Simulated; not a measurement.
# PrBr3: a trial structure relaxed, part 2 of 2

The task: take a trial cell of PrBr3 to zero force and stress.

DFT PBE, scalar-relativistic, plane waves, PAW; 4f electrons in the core of a trivalent norm-conserving potential. The steps go on from the part before.

## (4) Full relaxation

The end of the coarse run is made exact in the group found at a tolerance of 0.06 Å and reduced to its primitive cell.

The input, input.yaml:

```yaml
crystal:
  lattice:
    - [6.0464805766, 0.0, 0.0]
    - [0.0, 6.0464805766, 0.0]
    - [0.0, 0.0, 6.0464805766]
  atoms:
    - { symbol: Pr, position: [0.0, 0.0, 0.0] }
    - { symbol: Pr, position: [0.5, 0.5, 0.5] }
    - { symbol: Br, position: [0.25, 0.0, 0.5] }
    - { symbol: Br, position: [0.5, 0.75, 0.0] }
    - { symbol: Br, position: [0.75, 0.0, 0.5] }
    - { symbol: Br, position: [0.5, 0.25, 0.0] }
    - { symbol: Br, position: [0.0, 0.5, 0.75] }
    - { symbol: Br, position: [0.0, 0.5, 0.25] }
basis:
  ecutwfc: 660
kpoints:
  mp_grid: { grid: [6, 6, 6] }
hamiltonian:
  xc: pbe
  pseudopotentials:
    kind: paw
    paw: { Pr: "pseudopotentials/pbe/nc/lanthanide_3plus/Pr.nc.paw" }
scf:
  occupations: { method: gaussian, width: 0.02 }
output:
  forces: true
  stress: true
  eigenvalues: true
  write_density: true
  write_potential: true
  elf: true
  volumetric_format: npy
relax:
  adjacent_minimum: "off"
  f_tol: 0.01
  max_steps: 80
  cell: { stress_tol: 0.05 }
```

Run with:

```console
$ dft run input.yaml --threads 1 --pin off --max-ram 2560MiB --backend cpu --events-out ev --progress --plain --runs-dir out
```

The program printed:

```text
Warning: RAYON_NUM_THREADS=1 ignored (pool sized by the plan → 1); use --threads N
Pr: read from a norm-conserving record beside PAW files; such a site has no one-centre terms, and under a hybrid no exact exchange with its core (scaled_semilocal), whatever hamiltonian.pseudopotentials.frozen_core_exchange says
Engine: dft, x86_64-unknown-linux-gnu
Pseudopotentials: kind: paw
Pseudopotential: Pr, nc, valence charge 11, recommended cutoff 653.07327 eV (normal), <dir>
Pseudopotential: Br, paw, valence charge 7, recommended cutoff 420 eV (normal), Br.paw
Functional definition: PBE
  parameter kappa = 0.804
  parameter beta = 0.06672455060314922
  exchange = pbe_x(kappa = kappa, mu = beta*pi^2/3)
  correlation = pbe_c(beta = beta)
Crystal: 8 atoms, lattice volume = 221.059 Å³
Basis set: ecut = 660 eV, 8409 PW (Γ), exchange–correlation on 108×108×108 points (8 copies of the dense FFT grid, shifted against one another)
Bands: 40, of which v1, the nominal top of the filled ones, is band 32 counted from 1 (31 counted from 0)
Symmetry: 48 space group operations
Space group: Pm-3n (ITA 223), of the structure as read, at distance tolerance 6.0e-5 Å
k-points: 20 of 216
Non-local potential: Pr, projectors of the file, l = 0: 2, l = 1: 2, l = 2: 2, l = 3: 1
Non-local potential: Br, projectors of the file, l = 0: 2, l = 1: 2, l = 2: 2
PAW form: soft (Blöchl's): semilocal exchange-correlation on the pseudo side does not see the compensation charge
PAW one-centre angular grid: Br, 110 points (default); XC on 64 Gauss nodes
Initial density: superposition of atomic densities (chi_scale 0.1, normalization cell, long waves kept (reshape's long-wave potential 0.00 eV rms))
Initial wavefunctions: pseudopotential atomic-orbital guess
Functional: x = pbe(κ = 0.804, μ = 0.2195149727645171), c = pbe(β = 0.06672455060314922)
SCF iter   1: F=—  HF=-18716.968303 eV  |F-HF|=—  |Δ(HF+E_count)|=         —  Δρ=3.75e-2  dr2=8.55e0  ethr=3.10e-3  ⟨swp⟩=7.0  Hψ=3399  notcnv=0
preconditioner: auto → Kerker (q_TF=auto, 2.219 Å⁻¹)  [metal: Δε(μ)=0.020 eV  Ē_g=7.124 eV  σ=0.020 eV  W_gap=0.49  n_scr=32 (ndim 8)  ℏωp=17.3 eV  f_vac=0.000  D(μ)=8.80/eV (n_scr^D=80)]
SCF iter   2: F=—  HF=-18715.678747 eV  |F-HF|=—  |Δ(HF+E_count)|=    1.29e0  Δρ=1.41e-2  dr2=9.61e-1  ethr=3.10e-3  ⟨swp⟩=3.1  Hψ=1272  notcnv=0  defer=47
preconditioner: auto → Resta (q_TF=auto, 2.219 Å⁻¹)  ε∞=6.0  [insulator: Δε(μ)=0.328 eV  Ē_g=7.733 eV  σ=0.020 eV  W_gap=1.00  n_scr=32 (ndim 8)  ℏωp=17.3 eV  f_vac=0.000  D(μ)=0.00/eV (n_scr^D=0)  ε∞_Penn≈6.0]
SCF iter   3: F=—  HF=-18715.476035 eV  |F-HF|=—  |Δ(HF+E_count)|=   2.03e-1  Δρ=3.99e-3  dr2=9.03e-2  ethr=1.50e-3  ⟨swp⟩=3.1  Hψ=1299  notcnv=0  defer=47
SCF iter   4: F=—  HF=-18715.460951 eV  |F-HF|=—  |Δ(HF+E_count)|=   1.51e-2  Δρ=9.52e-4  dr2=2.30e-3  ethr=1.41e-4  ⟨swp⟩=3.0  Hψ=1611  notcnv=0  defer=47
SCF iter   5: F=—  HF=-18715.461546 eV  |F-HF|=—  |Δ(HF+E_count)|=   5.96e-4  Δρ=1.33e-4  dr2=5.34e-5  ethr=3.59e-6  ⟨swp⟩=2.0  Hψ=1401  notcnv=0  defer=47
SCF iter   6: F=—  HF=-18715.461766 eV  |F-HF|=—  |Δ(HF+E_count)|=   2.19e-4  Δρ=3.15e-5  dr2=1.20e-6  ethr=8.35e-8  ⟨swp⟩=2.0  Hψ=1381  notcnv=0  defer=47
SCF iter   7: F=-18715.461769 eV  HF=-18715.461769 eV  |F-HF|=2.99e-8  |Δ(HF+E_count)|=   3.05e-6  Δρ=4.24e-6  dr2=3.68e-8  ethr=1.56e-10  ⟨swp⟩=17.8  Hψ=7520  notcnv=0
SCF 1 converged in 7 iterations: F = -18715.461769 eV  dr2 = 3.68e-8
relax step   1: F+E_penalty+E_count = -18715.46176868 eV  Δ(F+E_penalty+E_count) = +0.000e0 eV  max|allowed force component| = 2.804e-17 eV/Å  Δτ_max = 0.0000 Å  P = -0.160 GPa  Ω = 221.059 Å³  (7 SCF iters, dr2 threshold 1.00e-7 eV, accepted)
Crystal: 8 atoms, lattice volume = 220.083 Å³
Basis set: ecut = 660 eV, 8385 PW (Γ), exchange–correlation on 108×108×108 points (8 copies of the dense FFT grid, shifted against one another)
Initial density: handed on by an earlier stage of this run
Initial wavefunctions: those handed on with the density
iter 1 solved again at ethr=8.19e-7 eV; its pass at ethr=3.10e-3 eV (dr2=5.24e-4 eV) is discarded
SCF iter   1: F=—  HF=-18715.462067 eV  |F-HF|=—  |Δ(HF+E_count)|=         —  Δρ=2.52e-4  dr2=5.00e-4  ethr=8.19e-7  ⟨swp⟩=2.0  Hψ=3913  notcnv=0
preconditioner: auto → Resta (q_TF=auto, 2.221 Å⁻¹)  ε∞=5.5  [insulator: Δε(μ)=0.761 eV  Ē_g=8.191 eV  σ=0.020 eV  W_gap=1.00  n_scr=32 (ndim 8)  ℏωp=17.3 eV  f_vac=0.000  D(μ)=0.00/eV (n_scr^D=0)  ε∞_Penn≈5.5]
SCF iter   2: F=—  HF=-18715.461945 eV  |F-HF|=—  |Δ(HF+E_count)|=   1.22e-4  Δρ=1.10e-4  dr2=8.31e-5  ethr=7.81e-7  ⟨swp⟩=2.1  Hψ=947  notcnv=0
SCF iter   3: F=—  HF=-18715.461925 eV  |F-HF|=—  |Δ(HF+E_count)|=   2.06e-5  Δρ=4.22e-5  dr2=5.54e-6  ethr=1.30e-7  ⟨swp⟩=2.4  Hψ=1268  notcnv=0
SCF iter   4: F=—  HF=-18715.462120 eV  |F-HF|=—  |Δ(HF+E_count)|=   1.95e-4  Δρ=9.13e-6  dr2=2.90e-7  ethr=8.66e-9  ⟨swp⟩=2.0  Hψ=1304  notcnv=0
SCF iter   5: F=-18715.462120 eV  HF=-18715.462120 eV  |F-HF|=4.49e-8  |Δ(HF+E_count)|=   5.16e-8  Δρ=3.50e-6  dr2=5.83e-8  ethr=9.95e-11  ⟨swp⟩=11.6  Hψ=6466  notcnv=0
SCF 2 converged in 5 iterations: F = -18715.462120 eV  dr2 = 5.83e-8
relax step   2: F+E_penalty+E_count = -18715.46212029 eV  Δ(F+E_penalty+E_count) = -3.516e-4 eV  max|allowed force component| = 5.009e-17 eV/Å  Δτ_max = 0.0000 Å  P = +0.049 GPa  Ω = 220.083 Å³  energy of the carried Pulay correction = +1.106e-5 eV  (5 SCF iters, dr2 threshold 6.37e-8 eV, accepted)
Initial wavefunctions: pseudopotential atomic-orbital guess (no wavefunctions were taken with the density)
iter 1 solved again at ethr=1.46e-7 eV; its pass at ethr=3.10e-3 eV (dr2=9.36e-5 eV) is discarded
SCF iter   1: F=—  HF=-18715.461903 eV  |F-HF|=—  |Δ(HF+E_count)|=         —  Δρ=3.23e-6  dr2=4.43e-8  ethr=1.46e-7  ⟨swp⟩=4.1  Hψ=6353  notcnv=0
eigensolver tolerance schedule: the retry pair's looser diagonalisation over-reported the residual by 2110.58 of it (diagonalisation noise at 0.11 of the residual, at the tolerance the schedule requests for it); recorded, not acted on — ethr = c·dr2/N_el stays at c = 1.0e-1
preconditioner: auto → Resta (q_TF=auto, 2.221 Å⁻¹)  ε∞=5.5  [insulator: Δε(μ)=0.774 eV  Ē_g=8.202 eV  σ=0.020 eV  W_gap=1.00  n_scr=32 (ndim 8)  ℏωp=17.3 eV  f_vac=0.000  D(μ)=0.00/eV (n_scr^D=0)  ε∞_Penn≈5.5]
SCF iter   2: F=—  HF=-18715.462109 eV  |F-HF|=—  |Δ(HF+E_count)|=   2.06e-4  Δρ=1.59e-6  dr2=8.79e-9  ethr=6.92e-11  ⟨swp⟩=3.1  Hψ=1959  notcnv=0
SCF iter   3: F=—  HF=-18715.462109 eV  |F-HF|=—  |Δ(HF+E_count)|=  3.64e-11  Δρ=4.90e-7  dr2=8.43e-10  ethr=1.37e-11  ⟨swp⟩=2.1  Hψ=1410  notcnv=0
SCF iter   4: F=—  HF=-18715.462109 eV  |F-HF|=—  |Δ(HF+E_count)|=  5.46e-11  Δρ=2.02e-7  dr2=1.08e-10  ethr=1.32e-12  ⟨swp⟩=2.0  Hψ=1293  notcnv=0
SCF iter   5: F=-18715.462109 eV  HF=-18715.462109 eV  |F-HF|=7.28e-12  |Δ(HF+E_count)|=  1.56e-10  Δρ=3.44e-8  dr2=3.27e-12  ethr=1.00e-12  ⟨swp⟩=7.0  Hψ=4173  notcnv=0
SCF 3 converged in 5 iterations: F = -18715.462109 eV  dr2 = 3.27e-12
relax step   3: F+E_penalty+E_count = -18715.46210913 eV  Δ(F+E_penalty+E_count) = +1.117e-5 eV  max|allowed force component| = 4.236e-17 eV/Å  Δτ_max = 0.0000 Å  P = +0.049 GPa  Ω = 220.083 Å³  stress off target by 4.87e-2 GPa  SCF on the basis re-selected at this cell (its energy is not comparable with the rows above)  (5 SCF iters)
basis re-selected at this cell: Δ(F+E_penalty+E_count) = +1.117e-5 eV, ΔP = -0.000 GPa vs the last step (what re-selecting the basis moved, of the pressure what is left beyond the Pulay correction that the steps carried, after the strain that the cell walked since its last selection, with what the two solves' SCF thresholds leave and, on support functions, any second-order correction that the steps lacked; it is no measure of the basis error at this ecutwfc). This SCF's stress stands 4.87e-2 GPa from its target on what of the cell is left free (relax.cell.stress_tol is 5.00e-2 GPa) and its largest allowed force component is 4.24e-17 eV/Å (relax.f_tol is 1.00e-2 eV/Å): within both
SCF converged after 5 iterations
Free energy (F): -18715.462109 eV
Harris-Foulkes:  -18715.462109 eV  (|F-HF|=7.28e-12)
Internal energy: -18715.462109 eV  (E = F + TS)
E sigma→0 (E₀):  -18715.462109 eV
Fermi energy:    8.495078 eV
--- Per-component energies (eV) ---
  E_band       = -181.496559
  E_kinetic    = 1259.639563
  E_local      = -1824.444593  (includes V_loc(G=0)·N_el)
  E_nonlocal   = 547.609535
  E_hartree    = 437.214783
  E_xc         = -2052.084015
  E_vxc        = -968.326933  (∫ρ·V_xc dr)
  E_paw        = -13480.674289  (= ΣΔE_a)
  E_vpaw       = -70.403686  (= ΣTr[D̂ρ^β])
  E_aug_tail   = -0.000000  (compensation charges beyond the density's cutoff)
  E_ewald      = -3602.723094
  E_smearing   = -0.000000  (= −TS)
  E_closure    = 0.000000  (closes the sum)
  Σ components = -18715.462109   (vs F -18715.462109, Δ=0.00e0)
--- Forces (eV/Å), atoms counted from 1 ---
  atom   1  Pr     0.00000000     0.00000000     0.00000000
  atom   2  Pr    -0.00000000     0.00000000    -0.00000000
  atom   3  Br    -0.00000000    -0.00000000    -0.00000000
  atom   4  Br    -0.00000000    -0.00000000     0.00000000
  atom   5  Br     0.00000000     0.00000000    -0.00000000
  atom   6  Br     0.00000000     0.00000000     0.00000000
  atom   7  Br     0.00000000     0.00000000    -0.00000000
  atom   8  Br    -0.00000000     0.00000000     0.00000000
  max |Σ_I F_I| component: 3.12e-17 eV/Å
--- Stress (GPa, compression-positive) ---
        0.048717       0.000000      -0.000000
        0.000000       0.048717       0.000000
       -0.000000       0.000000       0.048717
  P = ⅓ Tr σ = 0.0487 GPa (0.487 kbar)
--- Band table (eV; the first three rows and the last of 20) ---
  k-point 0: bands = ["-30.3108", "-30.3093", "-12.0799", "-12.0799", "-12.0799", "-12.0503", "-12.0503", "-12.0503", "-8.0354", "-7.3540", "-7.3540", "-6.4561", "-6.4561", "-6.4561", "2.4198", "2.4198", "3.0758", "3.1882", "3.1882", "3.1882", "4.1104", "4.1104", "4.1104", "5.3000", "5.3000", "5.3000", "5.3386", "5.3386", "5.3386", "8.1083", "8.1083", "8.1083", "9.5662", "9.5662", "10.1608", "10.4901", "10.4901", "10.5732", "10.5732", "10.5732"]
  k-point 1: bands = ["-30.3107", "-30.3093", "-12.0838", "-12.0774", "-12.0774", "-12.0585", "-12.0518", "-12.0518", "-7.9738", "-7.3766", "-7.3085", "-6.5408", "-6.4619", "-6.4619", "2.4481", "2.4639", "3.0754", "3.0987", "3.0987", "3.5118", "4.1757", "4.2563", "4.2563", "4.9821", "5.2007", "5.3039", "5.3039", "5.4160", "5.4160", "7.4549", "8.0799", "8.0799", "9.5401", "9.8892", "10.3320", "10.3320", "10.3703", "10.4065", "10.5810", "10.6603"]
  k-point 2: bands = ["-30.3104", "-30.3096", "-12.0903", "-12.0761", "-12.0711", "-12.0711", "-12.0561", "-12.0561", "-7.8121", "-7.4582", "-7.1798", "-6.7488", "-6.4735", "-6.4735", "2.4259", "2.5332", "2.9682", "2.9682", "3.7327", "3.8246", "4.3621", "4.3729", "4.4836", "4.4836", "4.9481", "5.3098", "5.3098", "5.6304", "5.6304", "6.1807", "8.0079", "8.0079", "9.5442", "9.7101", "9.7101", "10.1206", "10.2255", "10.3704", "10.6176", "10.6176"]
  k-point 19: bands = ["-30.3098", "-30.3098", "-12.0828", "-12.0828", "-12.0828", "-12.0828", "-12.0828", "-12.0828", "-7.0342", "-7.0342", "-7.0342", "-7.0342", "-7.0342", "-7.0342", "2.7330", "2.7330", "4.2704", "4.2704", "4.2704", "4.2704", "4.2704", "4.2704", "4.8698", "4.8698", "4.8698", "4.8698", "5.3382", "5.3382", "5.3382", "5.3382", "5.3382", "5.3382", "9.6763", "9.6763", "9.6763", "9.6763", "9.6763", "9.6763", "10.5678", "10.5678"]
--- Relaxed structure (2 steps of the walk, 2 accepted, 1 SCFs on fresh bases) ---
  F+E_penalty+E_count = -18715.46210913 eV   max|allowed force component| = 4.236e-17 eV/Å   (the final SCF, on the basis selected at the relaxed cell)
  cell:  # Å, volume = 220.0833 Å³
    - [6.0375726574497905, 4.012354050806741e-36, 3.209883240645393e-35]
    - [4.012354050806741e-36, 6.0375726574497905, 0.0]
    - [3.209883240645393e-35, 0.0, 6.0375726574497905]
  atoms:
    - { symbol: Pr, position: [-3.152028936484059e-35, -3.3179251962990096e-36, -2.322547637409307e-36] }
    - { symbol: Pr, position: [0.49999999999999994, 0.49999999999999994, 0.49999999999999994] }
    - { symbol: Br, position: [0.24999999999999997, 4.7114537787445935e-35, 0.49999999999999994] }
    - { symbol: Br, position: [0.49999999999999994, 0.7499999999999999, 3.3179251962990136e-37] }
    - { symbol: Br, position: [0.7499999999999999, 6.56949188867204e-35, 0.49999999999999994] }
    - { symbol: Br, position: [0.49999999999999994, 0.24999999999999997, 3.3179251962990136e-37] }
    - { symbol: Br, position: [3.6165384639659204e-35, 0.49999999999999994, 0.7499999999999999] }
    - { symbol: Br, position: [2.820236416854158e-35, 0.49999999999999994, 0.24999999999999997] }
```

Wall time 2 min (1 thread of Intel Xeon at 2.70GHz, shared host); peak memory 0.67 GiB.

Step by step:

```csv
step,energy from step 1 (eV/cell),largest force component (eV/Å),pressure (GPa),volume (Å³)
1,0.0000,0.0000,-0.16,221.06
2,-0.0004,0.0000,0.05,220.08
3,-0.0003,0.0000,0.05,220.08
```

Step 1 is the start. Step 3 repeats the geometry before it on a plane-wave basis chosen anew for that cell, so its energy need not be comparable with the rows above.

|  | before | after | change |
| --- | --- | --- | --- |
| a (Å) | 6.046 | 6.038 | -0.1 % |
| b (Å) | 6.046 | 6.038 | -0.1 % |
| c (Å) | 6.046 | 6.038 | -0.1 % |
| volume (Å³/atom) | 27.63 | 27.51 | -0.4 % |
| shortest distance (Å) | 3.023 | 3.019 | -0.1 % |
| space group (0.01 Å) | Pm-3n | Pm-3n | same |

The run keeps the 48 symmetry operations of the start, so it could not have lowered the symmetry.

Density in a lattice plane of the grid's cell (edges 6.04 and 6.04 Å, at 0.000 of the third edge), which holds Pr and Br.

Values in e/Å³, 12 rows by 12 columns:
```
1.63 1.76 0.43 0.08 0.07 0.11 0.13 0.11 0.07 0.08 0.43 1.76
0.75 0.44 0.13 0.06 0.05 0.06 0.06 0.06 0.05 0.06 0.13 0.44
0.11 0.11 0.13 0.13 0.09 0.05 0.04 0.05 0.09 0.13 0.13 0.11
0.09 0.19 0.46 0.60 0.39 0.14 0.06 0.14 0.39 0.60 0.46 0.19
0.15 0.43 1.15 1.03 1.08 0.40 0.14 0.40 1.08 1.03 1.15 0.43
0.19 0.60 1.10 0.15 1.06 0.59 0.20 0.59 1.06 0.15 1.10 0.60
0.15 0.43 1.15 1.03 1.08 0.40 0.14 0.40 1.08 1.03 1.15 0.43
0.09 0.19 0.46 0.60 0.39 0.14 0.06 0.14 0.39 0.60 0.46 0.19
0.11 0.11 0.13 0.13 0.09 0.05 0.04 0.05 0.09 0.13 0.13 0.11
0.75 0.44 0.13 0.06 0.05 0.06 0.06 0.06 0.05 0.06 0.13 0.44
1.63 1.76 0.43 0.08 0.07 0.11 0.13 0.11 0.07 0.08 0.43 1.76
0.14 1.63 0.75 0.11 0.09 0.15 0.19 0.15 0.09 0.11 0.75 1.63
```
Columns run along the first of these edges and rows up along the second, over one cell in 12 and 12 even steps from the bottom left corner. Atoms in the plane (fractional): Pr at (1.00, 1.00), Br at (0.25, 0.50), Br at (0.75, 0.50).

ELF in the same plane.

Ten even steps from '0' (0.01) to '9' (0.88):
```
248972000111111100027984
999951000000000000015999
997510000000000000001579
432101100000000000110123
001245542100000124554210
014788886420002468888741
127999999851015899999972
138998679973137997689983
148971016984148961017984
148950005994149950005984
148971016984148961017984
138998679973137997689983
127999999851015899999972
014788886420002468888741
001245542100000124554210
432101100000000000110123
997510000000000000001579
999951000000000000015999
248972000111111100027984
017983001111111110038971
```
Columns run along the first of these edges and rows up along the second, over one cell in 24 and 20 even steps from the bottom left corner. Atoms in the plane (fractional): Pr at (1.00, 1.00), Br at (0.25, 0.50), Br at (0.75, 0.50).

Both are smooth fields of the valence electrons: close to the nuclei they are not physical.

Maxima of ELF outside the ion cores: 0.90 in the shell around Br, 0.9 Å from Br.

## (5) Changed: xc_grid 4, ecutrho_ratio 12, ecutwfc left out

Edit input.yaml of step 4 so:

```diff
@@ -15,3 +15,4 @@
 basis:
-  ecutwfc: 660
+  xc_grid: 4
+  ecutrho_ratio: 12
 kpoints:
@@ -27,8 +28,4 @@
   forces: true
+  eigenvalues: true
   stress: true
-  eigenvalues: true
-  write_density: true
-  write_potential: true
-  elf: true
-  volumetric_format: npy
 relax:
```

Run with:

```console
$ dft run input.yaml --threads 1 --pin off --max-ram 2560MiB --backend cpu --events-out ev --progress --plain --runs-dir out
```

The program printed, shortened:

```text
Warning: RAYON_NUM_THREADS=1 ignored (pool sized by the plan → 1); use --threads N
Pr: read from a norm-conserving record beside PAW files; such a site has no one-centre terms, and under a hybrid no exact exchange with its core (scaled_semilocal), whatever hamiltonian.pseudopotentials.frozen_core_exchange says
[...]
[... 4 set-up lines as earlier in the session ...]
[...]
Crystal: 8 atoms, lattice volume = 221.059 Å³
Basis set: ecut = 653.07327 eV, 8385 PW (Γ), exchange–correlation on 360×360×360 points (64 copies of the dense FFT grid, shifted against one another)
Bands: 40, of which v1, the nominal top of the filled ones, is band 32 counted from 1 (31 counted from 0)
[... 1 set-up line as earlier in the session ...]
[...]
  P = ⅓ Tr σ = 0.0487 GPa (0.487 kbar)
--- Band table (eV; the first three rows and the last of 20) ---
[...]
--- Relaxed structure (2 steps of the walk, 2 accepted, 1 SCFs on fresh bases) ---
  F+E_penalty+E_count = -18715.46207256 eV   max|allowed force component| = 4.611e-17 eV/Å   (the final SCF, on the basis selected at the relaxed cell)
  cell:  # Å, volume = 220.0837 Å³
    - [6.037575970425742, 8.024708101613482e-35, 3.209883240645393e-35]
    - [8.024708101613482e-35, 6.037575970425742, 0.0]
    - [3.209883240645393e-35, 0.0, 6.037575970425742]
  atoms:
    - { symbol: Pr, position: [1.1446841927231587e-35, -1.8248588579644553e-36, -8.294812990747526e-37] }
    - { symbol: Pr, position: [0.5, 0.5, 0.5] }
    - { symbol: Br, position: [0.25, -1.1115049407601686e-35, 0.5] }
    - { symbol: Br, position: [0.5, 0.75, -8.294812990747526e-37] }
    - { symbol: Br, position: [0.75, 5.258911436133931e-35, 0.5] }
    - { symbol: Br, position: [0.5, 0.25, 4.479199015003664e-36] }
    - { symbol: Br, position: [2.82023641685416e-36, 0.5, 0.75] }
    - { symbol: Br, position: [2.8202364168541607e-36, 0.5, 0.25] }
```

It took 2.9 min on 1 thread of Intel Xeon at 2.70GHz, shared host; peak memory 2 GiB.

| run | ending | energy change | pressure (GPa) | gap (eV) | force (eV/Å) | cycles | time |
| --- | --- | --- | --- | --- | --- | --- | --- |
| step 4 | converged | 0 | 0.0 | 0.77 | 0.00 | - | 2 min |
| variant | converged | 0.0 meV/atom | 0.0 | 0.77 | 0.00 | - | 2.9 min |

Changing the numerical grids and cutoff leaves the energy as it was (0.0 meV/atom).

## (6) Summary of results

What follows sums up all 2 parts. Changes of volume or cell count from the first structure of part 1.

| quantity | value |
| --- | --- |
| symmetry at the end (tolerance 0.02 Å) | space group Pm-3n (No. 223) |
| conventional cell | a = 6.038 Å, b = 6.038 Å, c = 6.038 Å, α = 90.00°, β = 90.00°, γ = 90.00° |
| volume | 27.51 Å³/atom |
| energy over the elements | -1.41 eV/atom |
| gap on the mesh | 0.77 eV |

In words: The space group Pm-3n (No. 223) is kept, and the volume per atom shrinks by 19.1 % from the first guess. A negative formation energy is needed for stability but isn't enough; other structures and compounds were not set against it here. No finished test with a distortion of lower symmetry is shown, so the end may be a saddle point. These runs have no spin-orbit coupling; with Pr it would split and shift bands. The lanthanide's 4f electrons sit in the core of its potential, so it is trivalent by construction and shows no f bands or moments.
